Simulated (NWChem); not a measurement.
**B2H3SClO (SMILES BSB(O)Cl) at 4 levels**

Wanted: a comparison of 4 runs (HF/STO-3G, HF/3-21G, B3LYP/6-31G*) of B2H3SClO. 

The calculation is run with NWChem 7.3.0.

**1. The system as given**

B2H3SClO: 8 atoms, total charge 0, spin state singlet. As SMILES, `BSB(O)Cl`. The shape is that of a PBE0-D4/def2-TZVP optimisation. This is one conformer, not always the lowest.

Bond lengths: B1–S2 1.779 Å, S2–B3 1.842 Å, B3–O4 1.346 Å, B3–Cl5 1.747 Å, B1–H6 1.187 Å, B1–H7 1.191 Å, O4–H8 0.962 Å. Angles: B1–S2–B3 107.6°, S2–B3–O4 118.3°, S2–B3–Cl5 124.3°, O4–B3–Cl5 117.4°, S2–B1–H6 121.5°, S2–B1–H7 115.3°, B3–O4–H8 114.1°, H6–B1–H7 123.2°.

**2. Energy and forces at HF/STO-3G (run 1)**

Contents of mymol.nw:

```
start mymol
title "B2ClH3OS"
memory stack 880 mb heap 220 mb global 1100 mb

geometry units angstrom noautosym nocenter noautoz
  B       -0.692400       0.046900       1.667900
  S       -1.023900       0.057700      -0.080400
  B        0.593700      -0.049400      -0.954900
  O        0.593200      -0.057300      -2.300500
  Cl       2.142800      -0.141200      -0.151500
  H        0.415800      -0.020700       2.088900
  H       -1.653800       0.111600       2.368200
  H       -0.283200      -0.004800      -2.693500
end

basis "ao basis" spherical bse
  * library STO-3G
end

scf
  singlet
  rhf
  thresh 1e-08
  maxiter 80
  print medium
end

task scf gradient
```

On the command line:

```bash
$ nwchem mymol.nw > mymol.out
```

The program printed:

```text
[...]
  functions       =    36
[...]
  wavefunction    = RHF
[...]
         Total SCF energy =   -972.237268257984
      One-electron energy =  -1825.788568048436
      Two-electron energy =    613.229893241289
 Nuclear repulsion energy =    240.321406549164
        Time for solution =      2.3s
[...]
                         RHF ENERGY GRADIENTS
    atom               coordinates                        gradient
                 x          y          z           x          y          z
   1 B      -1.308446   0.088628   3.151874    0.001806  -0.000088   0.002592
   2 S      -1.934890   0.109037  -0.151934   -0.017786   0.001101  -0.006528
   3 B       1.121930  -0.093352  -1.804499    0.048354  -0.003008   0.013950
   4 O       1.120985  -0.108281  -4.347315   -0.032058   0.001911  -0.020064
   5 Cl      4.049305  -0.266829  -0.286293   -0.025558   0.001553  -0.010132
   6 H       0.785748  -0.039117   3.947449    0.020414  -0.001272   0.003470
   7 H      -3.125229   0.210893   4.475249   -0.020044   0.001312   0.008898
   8 H      -0.535170  -0.009071  -5.089977    0.024871  -0.001509   0.007815
[...]
```

Run time: 3.9 s. Hardware: 1 thread of Intel Xeon Platinum 8375C at 2.90GHz (Ice Lake), shared host; peak memory 0.099 GiB.

**3. Energy and gradient at HF/3-21G (run 2)**

Contents of nw.xyz:

```xyz
8

B     -0.692400     0.046900     1.667900
S     -1.023900     0.057700    -0.080400
B      0.593700    -0.049400    -0.954900
O      0.593200    -0.057300    -2.300500
Cl     2.142800    -0.141200    -0.151500
H      0.415800    -0.020700     2.088900
H     -1.653800     0.111600     2.368200
H     -0.283200    -0.004800    -2.693500
```

Contents of run.py:

```python
from ase.io import read
from ase.calculators.nwchem import NWChem

mol = read('nw.xyz')

calc = NWChem(
    label='nw',
    theory='scf',
    memory='2200 mb',
    basis='3-21G',
    basispar='spherical bse',
    scf={'nopen': '0', 'rhf': None, 'thresh': '1e-08', 'maxiter': '80'},
)
mol.calc = calc

forces = mol.get_forces()
e = mol.get_potential_energy()
print(f"E = {e:.6f} eV")
print("forces (eV/A):")
for s, f in zip(mol.symbols, forces):
    print(f"{s:2s} {f[0]:10.5f} {f[1]:10.5f} {f[2]:10.5f}")
print("dipole (e A):", mol.get_dipole_moment().round(4))
```

On the command line:

```bash
$ export ASE_NWCHEM_COMMAND="nwchem PREFIX.nwi > PREFIX.nwo"
$ python run.py
```

The program printed:

```text
E = -26619.740976 eV
forces (eV/A):
B    -0.15792    0.01820    1.50615
S    -0.28174    0.01301   -0.66916
B    -0.18728    0.01347   -0.20893
O    -0.25037    0.01280   -0.25433
Cl    0.98216   -0.05914    0.52106
H    -0.30056    0.01856   -0.10254
H     0.31743   -0.02047   -0.11040
H    -0.12166    0.00360   -0.68181
dipole (e A): [-0.3968  0.0241 -0.0613]
```

The calculator wrote nw.nwi:

```
title "nw"

permanent_dir nw

scratch_dir nw

start nw

geometry units angstrom nocenter noautosym noautoz
  B  -6.9240000000000002e-01 4.6899999999999997e-02 1.6678999999999999e+00
  S  -1.0239000000000000e+00 5.7700000000000001e-02 -8.0399999999999999e-02
  B  5.9370000000000001e-01 -4.9399999999999999e-02 -9.5489999999999997e-01
  O  5.9319999999999995e-01 -5.7299999999999997e-02 -2.3005000000000000e+00
  Cl 2.1427999999999998e+00 -1.4119999999999999e-01 -1.5150000000000000e-01
  H  4.1580000000000000e-01 -2.0700000000000000e-02 2.0889000000000002e+00
  H  -1.6537999999999999e+00 1.1160000000000000e-01 2.3681999999999999e+00
  H  -2.8320000000000001e-01 -4.7999999999999996e-03 -2.6934999999999998e+00
end

memory 2200 mb

basis spherical bse noprint
   * library 3-21G
end

scf
  nopen 0
  rhf
  thresh 1e-08
  maxiter 80
end

task scf gradient
```

nw.nwo:

```text
Northwest Computational Chemistry Package (NWChem) 7.3.0
             --------------------------------------------------------

           Job information
           ---------------

    nwchem branch   = 7.3.0
    use scalapack   = T
    input           = nw.nwi
    prefix          = nw.
    data base       = nw/nw.db
    status          = startup
    nproc           =        1

           Memory information
           ------------------

[... 5 lines left out ...]
    hardfail = no
[... 126 lines left out ...]
 Total energy =    -979.322408
[... 8 lines left out ...]
         Quadratically convergent ROHF
[... 15 lines left out ...]
       Final RHF  results
[... 4 lines left out ...]
      Two-electron energy =    610.044291718324
[... 46 lines left out ...]
                       ROHF Final Molecular Orbital Analysis
[... 248 lines left out ...]
                 ----------------------------------------
                 |  Time  |  1-e(secs)   |  2-e(secs)   |
                 ----------------------------------------
                 |  CPU   |       0.00   |       1.18   |
                 ----------------------------------------
                 |  WALL  |       0.00   |       1.18   |
                 ----------------------------------------

 Task  times  cpu:        4.2s     wall:        4.2s
 Total times  cpu:        4.2s     wall:        4.2s
```

It took 5.4 s on 1 thread of Intel Xeon Platinum 8375C at 2.90GHz (Ice Lake), shared host; peak memory 0.099 GiB.

Run 3 isn't shown in full; the table further down has it.

**4. Energy and gradient at B3LYP/6-31G(d) (Cartesian functions) (run 4)**

Contents of nw.nw:

```
start nw
memory 2200 mb
geometry noautosym nocenter noautoz
 B     -0.692400     0.046900     1.667900
 S     -1.023900     0.057700    -0.080400
 B      0.593700    -0.049400    -0.954900
 O      0.593200    -0.057300    -2.300500
 Cl     2.142800    -0.141200    -0.151500
 H      0.415800    -0.020700     2.088900
 H     -1.653800     0.111600     2.368200
 H     -0.283200    -0.004800    -2.693500
end
basis "ao basis" cartesian
 * library 6-31G*
end
dft
 xc b3lyp
 grid xfine
 convergence energy 1e-08
 maxiter 100
 mulliken
 print medium
end
task dft gradient
```

On the command line:

```bash
$ nwchem nw.nw > nw.out
```

The program printed:

```text
[...]
          Wavefunction type:  closed shell.
          No. of atoms     :     8
          No. of electrons :    54
[...]
          Charge           :     0
          Spin multiplicity:     1
[...]
          AO basis - number of functions:    89
[...]
              XC Information
              --------------
                         B3LYP Method XC Potential
                     Hartree-Fock (Exact) Exchange  0.200
                        Slater Exchange Functional  0.800 local
                    Becke 1988 Exchange Functional  0.720 non-local
              Lee-Yang-Parr Correlation Functional  0.810
                  VWN I RPA Correlation Functional  0.190 local
[...]
 d= 0,ls=0.0,diis     1   -985.1438319205 -1.23D+03  1.47D-02  9.67D-01     4.0
[...]
 d= 0,ls=0.0,diis    10   -985.2454934409 -3.46D-09  4.45D-07  1.22D-09    34.5
         Total DFT energy =     -985.245493440950
      One electron energy =    -1835.375900640259
           Coulomb energy =      681.680140262613
    Exchange-Corr. energy =      -71.871139612467
 Nuclear repulsion energy =      240.321406549164
[...]
      Total Density - Mulliken Population Analysis
     ---------------------------------------------
    Atom       Charge   Shell Charges
 -----------   ------   -------------------------------------------------------
    1 B    5     5.02   1.99  0.58  1.42  0.48  0.47  0.07
    2 S   16    16.09   2.00  1.99  5.97  1.39  3.13  0.48  1.12  0.01
    3 B    5     4.73   1.99  0.56  1.43  0.28  0.35  0.13
    4 O    8     8.50   1.99  0.91  2.96  0.89  1.72  0.03
    5 Cl  17    17.12   2.00  1.99  5.97  1.45  3.65  0.54  1.53 -0.03
    6 H    1     0.97   0.52  0.45
    7 H    1     1.00   0.52  0.48
    8 H    1     0.57   0.47  0.10
[...]
  wavefunction    = closed shell
[...]
```

Wall time 46 s (1 thread of Intel Xeon Platinum 8375C at 2.90GHz (Ice Lake), shared host); peak memory 0.14 GiB.

**5. The series**

```
run                               level  iteration cap  module  energy (Eh)  dipole moment (D)  HOMO energy (eV)  LUMO energy (eV)  wall time
  1                           HF/STO-3G             80     scf  -972.237268               2.68             -8.64              6.23      3.9 s
  2                            HF/3-21G             80     scf  -978.257445               1.93            -11.60              1.78      5.4 s
  3  B3LYP/6-31G* (spherical functions)            100     dft  -985.237316               1.68             -8.26             -1.70       44 s
  4  B3LYP/6-31G* (Cartesian functions)            100     dft  -985.245493               1.67             -8.26             -1.70       46 s
```

**6. Summary of results**

| quantity | value |
| --- | --- |
| run 4: total energy | -985.24549 Eh |
| run 4: dipole moment | 1.67 D |
| run 4: HOMO energy | -8.26 eV |
| run 4: LUMO energy | -1.70 eV |
| run 4: HOMO–LUMO gap | 6.57 eV |
| run 4: largest force on an atom | 0.464 eV/Å |

What this shows: The dipole moment (its size) runs from 1.67 D (B3LYP/6-31G*) to 2.68 D (HF/STO-3G). The two ends differ in method and basis. The HOMO–LUMO gap runs from 6.57 eV (B3LYP/6-31G*) to 14.87 eV (HF/STO-3G). In run 1 the basis is minimal, so the values are rough. All runs together took 99 s, the longest 46 s.
